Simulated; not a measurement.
Run this with the program, Python API and show what comes out.

`c3h4n2.py`:
```python
import dft as az


def energy_of(molecule, charge=0, unpaired=0):
    calc = (
        molecule.calculation()
        .basis(gaussian="6-31G*")
        .functional("r2scan")
    )
    if charge:
        calc = calc.charge(charge)
    if unpaired:
        calc = calc.spin("collinear", total=unpaired)
    return calc.run(threads=1).report["free_energy_ev"]

def without(molecule, index):
    rest = az.Crystal.molecule()
    for i, site in enumerate(molecule.cartesian_sites):
        if i != index:
            rest = rest.atom(site.symbol, site.position_ang)
    return rest


def main() -> None:
    geometry = (
        az.Crystal.molecule()
        .atom("C", (0.4294, 1.1793, -1.0526))
        .atom("N", (0.0597, 0.9946, 0.1644))
        .atom("C", (-0.5964, -0.3, 0.3924))
        .atom("C", (0.18, -1.2623, 1.1904))
        .atom("N", (0.2674, -1.516, -0.0369))
        .atom("H", (0.1975, 0.52, -1.882))
        .atom("H", (0.8884, 2.1781, -1.3358))
        .atom("H", (-1.5929, -0.3779, 0.2474))
        .atom("H", (0.2554, -1.4622, 2.2957))
    )

    whole = energy_of(geometry, 0)
    hydrogen = energy_of(az.Crystal.molecule().atom("H", (0, 0, 0)), 0, 1)
    print(f"E(molecule) = {whole:.5f} eV, E(H) = {hydrogen:.5f} eV")
    for index in [6, 7, 8]:
        radical = energy_of(without(geometry, index), 0, 1)
        print(f"H{index}: homolysis {96.485332 * (radical + hydrogen - whole):.1f} kJ/mol")
        anion = energy_of(without(geometry, index), -1)
        print(f"H{index}: loss of a proton {96.485332 * (anion - whole):.1f} kJ/mol")


if __name__ == "__main__":
    main()
```

Running `python c3h4n2.py` prints:
```text
E(molecule) = -6148.58610 eV, E(H) = -13.55744 eV
H6: homolysis 447.9 kJ/mol
H6: loss of a proton 1791.4 kJ/mol
H7: homolysis 441.9 kJ/mol
H7: loss of a proton 1700.9 kJ/mol
H8: homolysis 395.0 kJ/mol
H8: loss of a proton 1616.2 kJ/mol
```

Notes:
- Total energies depend on the basis set; only differences at equal settings carry meaning.
- The geometry is a force-field or estimated start, not a minimum of this method, and the basis set is short of its limit. All parts are taken at fixed geometry, without zero-point energy.
- Anions want diffuse functions, which this basis lacks.
- Run time: 35 s on 1 thread of Arm Neoverse V2 (shared host), peak memory 0.23 GiB.

(Lines on the test bed's own set-up are left out of the output.)
